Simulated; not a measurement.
# Nb2AlC: a trial structure relaxed, part 2 of 2

Aim: relax Nb2AlC from this start, LiVS2 type (P-3m1, No. 164), and see where it ends.

DFT PBE, scalar-relativistic, plane waves, PAW. The steps go on from the part before.

## Step 4: Relaxing cell and atoms

Contents of input.yaml:

```yaml
crystal:
  lattice:
    - [3.0846475269, 0.0, 0.0]
    - [-1.5423237634, 2.67138312, 0.0]
    - [0.0, 0.0, 7.201975349]
  atoms:
    - { symbol: Al, position: [0.0, 0.0, 0.5] }
    - { symbol: Nb, position: [0.3333333333, 0.6666666667, 0.1748023666] }
    - { symbol: Nb, position: [0.6666666667, 0.3333333333, 0.8251976334] }
    - { symbol: C, position: [0.0, 0.0, 0.0] }
basis:
  ecutwfc: 420
kpoints:
  mp_grid: { grid: [18, 18, 8] }
hamiltonian:
  xc: pbe
scf:
  occupations: { method: gaussian, width: 0.1 }
output:
  forces: true
  stress: true
  eigenvalues: true
relax:
  adjacent_minimum: "off"
  f_tol: 0.01
  max_steps: 80
  cell: { stress_tol: 0.05 }
```

Launch:

```sh
$ dft run input.yaml --threads 1 --pin off --max-ram 2560MiB --backend cpu --events-out ev --progress --plain --runs-dir out
```

What it wrote, shortened:

```text
Warning: RAYON_NUM_THREADS=1 ignored (pool sized by the plan → 1); use --threads N
[...]
Pseudopotentials: kind: paw
Pseudopotential: Al, paw, valence charge 3, recommended cutoff 420 eV (normal), Al.paw
Pseudopotential: Nb, paw, valence charge 13, recommended cutoff 420 eV (normal), Nb.paw
Pseudopotential: C, paw, valence charge 4, recommended cutoff 420 eV (normal), C.paw
Functional definition: PBE
[...]
Crystal: 4 atoms, lattice volume = 59.346 Å³
Basis set: ecut = 420 eV, 1153 PW (Γ), exchange–correlation on 48×48×100 points (8 copies of the dense FFT grid, shifted against one another)
Bands: 21, of which v1, the nominal top of the filled ones, is band 17 counted from 1 (16 counted from 0)
Symmetry: 12 space group operations
Space group: P-3m1 (ITA 164), of the structure as read, at distance tolerance 3.9e-5 Å
k-points: 266 of 2592
[...]
        0.049716       0.000000       0.000000
        0.000000       0.049716       0.000000
        0.000000      -0.000000       0.023769
  P = ⅓ Tr σ = 0.0411 GPa (0.411 kbar)
--- Band table (eV; the first three rows and the last of 266) ---
[... band rows left out ...]
[...]
--- Relaxed structure (3 steps of the walk, 2 accepted, 1 SCFs on fresh bases) ---
  F+E_penalty+E_count = -9894.67028519 eV   max|allowed force component| = 5.609e-3 eV/Å   (the final SCF, on the basis selected at the relaxed cell)
  cell:  # Å, volume = 59.4061 Å³
    - [3.0872515989902993, -2.8891846949760817e-11, 1.8775039130239752e-20]
    - [-1.5436257994701286, 2.6736383126141736, 3.503469997365678e-20]
    - [4.383559801150208e-20, 1.1976108094299136e-19, 7.197079919755123]
  atoms:
    - { symbol: Al, position: [0.0, 1.8055593228630336e-35, 0.5] }
    - { symbol: Nb, position: [0.33333333333333326, 0.6666666666666667, 0.17395347841836498] }
    - { symbol: Nb, position: [0.6666666666666667, 0.33333333333333337, 0.826046521581635] }
    - { symbol: C, position: [-1.990837453222257e-36, 1.9431817975931683e-35, 0.0] }
```

It took 75 s on 1 thread of Arm Neoverse V2, shared host; peak memory 0.54 GiB.

The steps of the relaxation:

| step | energy from step 1 (eV/cell) | largest force component (eV/Å) | pressure (GPa) | volume (Å³) |
| --- | --- | --- | --- | --- |
| 1 | 0.0000 | 0.1322 | -0.16 | 59.35 |
| 2 | 0.0007 | 0.1231 | -0.34 | 59.66 |
| 3 | -0.0008 | 0.0056 | 0.04 | 59.41 |
| 4 | -0.0008 | 0.0056 | 0.04 | 59.41 |

Step 1 is the start. Step 4 repeats the geometry before it on a plane-wave basis chosen anew for that cell, so its energy need not be comparable with the rows above. Step 2 was tried and not accepted.

|  | before | after | change |
| --- | --- | --- | --- |
| a (Å) | 3.085 | 3.087 | +0.1 % |
| b (Å) | 3.085 | 3.087 | +0.1 % |
| c (Å) | 7.202 | 7.197 | -0.1 % |
| volume (Å³/atom) | 14.84 | 14.85 | +0.1 % |
| shortest distance (Å) | 2.181 | 2.178 | -0.1 % |
| space group (0.01 Å) | P-3m1 | P-3m1 | same |

Forces and stress were held to the start's 12 operations: a distortion of lower symmetry was not tested.

## Step 5: Changed: mp_grid.grid [12, 12, 5], scf.algorithm direct_min, accuracy high

Contents of input.yaml:

```yaml
crystal:
  lattice:
    - [3.087251599, 0.0, 0.0]
    - [-1.5436257995, 2.6736383126, 0.0]
    - [0.0, 0.0, 7.1970799198]
  atoms:
    - { symbol: Al, position: [0.0, 0.0, 0.5] }
    - { symbol: Nb, position: [0.3333333333, 0.6666666667, 0.1739534784] }
    - { symbol: Nb, position: [0.6666666667, 0.3333333333, 0.8260465216] }
    - { symbol: C, position: [0.0, 0.0, 0.0] }
basis:
  ecutwfc: 420
kpoints:
  mp_grid: { grid: [12, 12, 5] }
hamiltonian:
  xc: pbe
scf:
  occupations: { method: gaussian, width: 0.1 }
  algorithm: direct_min
output:
  forces: true
  eigenvalues: true
  stress: true
accuracy: high
```

Launch:

```sh
$ dft run input.yaml --threads 1 --pin off --max-ram 2560MiB --backend cpu --events-out ev --progress --plain --runs-dir out
```

What it wrote, shortened:

```text
Warning: RAYON_NUM_THREADS=1 ignored (pool sized by the plan → 1); use --threads N
[...]
[... 5 set-up lines as earlier in the session ...]
[...]
Crystal: 4 atoms, lattice volume = 59.406 Å³
Basis set: ecut = 420 eV, 1153 PW (Γ), exchange–correlation on 50×50×120 points (8 copies of the dense FFT grid, shifted against one another)
Bands: 21, of which v1, the nominal top of the filled ones, is band 17 counted from 1 (16 counted from 0)
[... 2 set-up lines as earlier in the session ...]
k-points: 81 of 720
[...]
SCF converged after 8 iterations
Stability not checked: this state was not tested for a lower state beside it, because a direct minimisation reached the state, and no test of it is asked (direct_minimisation; see scf.lower_state_search)
Free energy (F): -9894.671587 eV
[...]
E sigma→0 (E₀):  -9894.664833 eV
Entropy (-TS):   -0.013508 eV (-3.377 meV/atom)
Fermi energy:    14.503858 eV
[...]
--- Forces (eV/Å), atoms counted from 1 ---
  atom   1  Al     0.00000000     0.00000000     0.00000000
  atom   2  Nb     0.00000000     0.00000000     0.02499712
  atom   3  Nb    -0.00000000     0.00000000    -0.02499712
  atom   4  C      0.00000000     0.00000000     0.00000000
[...]
--- Stress (GPa, compression-positive) ---
        0.039880       0.000000       0.000000
        0.000000       0.039880       0.000000
        0.000000       0.000000       0.040502
  P = ⅓ Tr σ = 0.0401 GPa (0.401 kbar)
--- Band table (eV; the first three rows and the last of 81) ---
[... band rows left out ...]
[...]
```

Run time: 30 s. Hardware: 1 thread of Arm Neoverse V2, shared host; peak memory 0.48 GiB.

| run | ending | energy change | pressure (GPa) | gap (eV) | force (eV/Å) | cycles | time |
| --- | --- | --- | --- | --- | --- | --- | --- |
| step 4 | converged | 0 | 0.0 | 0.00 | 0.01 | - | 75 s |
| variant | converged | -0.3 meV/atom | 0.0 | 0.00 | 0.02 | 8 | 30 s |

Changing the k-point mesh, solver and accuracy level hardly moves the energy: -0.3 meV/atom.

## Step 6: Results

What follows sums up all 2 parts. Changes of volume or cell count from the first structure of part 1.

Formation energies count from the elements, computed with the same settings in runs not shown here.

```
                          quantity                                                                       value
                              cell  a = 3.087 Å, b = 3.087 Å, c = 7.197 Å, α = 90.00°, β = 90.00°, γ = 120.00°
                       space group                                                             P-3m1 (No. 164)
                            volume                                                               14.85 Å³/atom
                   gap on the mesh                                                                none (metal)
formation energy from the elements                                                              -0.412 eV/atom
```

What this shows: The space group stayed P-3m1, and from the first guess the volume went from 13.70 to 14.85 Å³/atom. With -0.41 eV/atom it lies under the elements, which doesn't yet make it stable against other compounds of them.
